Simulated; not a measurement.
# CoTe: the cost of one run

Computed with an electronic-structure code (DFT PBE+U (U = 8 eV, J = 0.7 eV on Co d), plane waves, PAW, unless a step's input says otherwise).

1 further run of the same task is left out (it didn't finish). Runs told in other sessions of the task aren't counted.

## (1) Starting point

It takes space group P4_2/mmc (No. 131, tetragonal). Conventional cell: a = 4.683 Å, b = 4.683 Å, c = 5.831 Å, α = 90.00°, β = 90.00°, γ = 90.00°. Co (site symmetry mmm) has 4 Te at 2.76 Å in its first shell of neighbours. Around Te (site symmetry -4m2) lie 4 Co at 2.76 Å and 2 Te at 2.92 Å.

Coordinates:

```
CELL_PARAMETERS angstrom
4.68323 0.00000 0.00000
0.00000 4.68323 0.00000
0.00000 0.00000 5.83063
ATOMIC_POSITIONS crystal
Co 0.00000 0.50000 0.00000
Co 0.50000 0.00000 0.50000
Te 0.00000 0.00000 0.25000
Te 0.00000 0.00000 0.75000
```

Magnetic order typed: ferromagnetic.

An earlier series on this cell reached its lowest free state from «from atoms, symmetry kept, no search», perhaps among other starts.

## (2) From atoms, default search

Input file input.yaml:

```yaml
crystal:
  lattice:
    - [4.68322938, 0.0, 0.0]
    - [0.0, 4.68322938, 0.0]
    - [0.0, 0.0, 5.83063156]
  atoms:
    - { symbol: Co, position: [0.0, 0.5, 0.0], spin: 3.0 }
    - { symbol: Co, position: [0.5, 0.0, 0.5], spin: 3.0 }
    - { symbol: Te, position: [0.0, 0.0, 0.25] }
    - { symbol: Te, position: [0.0, 0.0, 0.75] }
basis:
  ecutwfc: 420
  ecutrho_ratio: 4
kpoints:
  mp_grid: { grid: [4, 4, 3] }
hamiltonian:
  xc: pbe
  hubbard:
    sites:
      - { site: 0, l: d, u: 8.0, j: 0.7 }
      - { site: 1, l: d, u: 8.0, j: 0.7 }
scf:
  occupations: { method: gaussian, width: 0.05 }
output:
  forces: true
  stress: true
  eigenvalues: true
  populations: true
  hubbard: { sites: [{ site: 0, l: d }, { site: 1, l: d }] }
  write_density: true
  write_potential: true
  elf: true
  volumetric_format: npy
magnetization:
  spin_polarized: true
```

Command:

```console
dft run input.yaml --threads 2 --pin off --max-ram 3072MiB --backend cpu --events-out ev --progress --plain --runs-dir out
```

**Question.** How long does this run take on 2 threads of Intel Xeon Platinum 8259CL at 2.50GHz (Skylake/Cascade Lake), shared host, and how much memory does it need?

About 39 s, with a peak of 0.92 GiB.
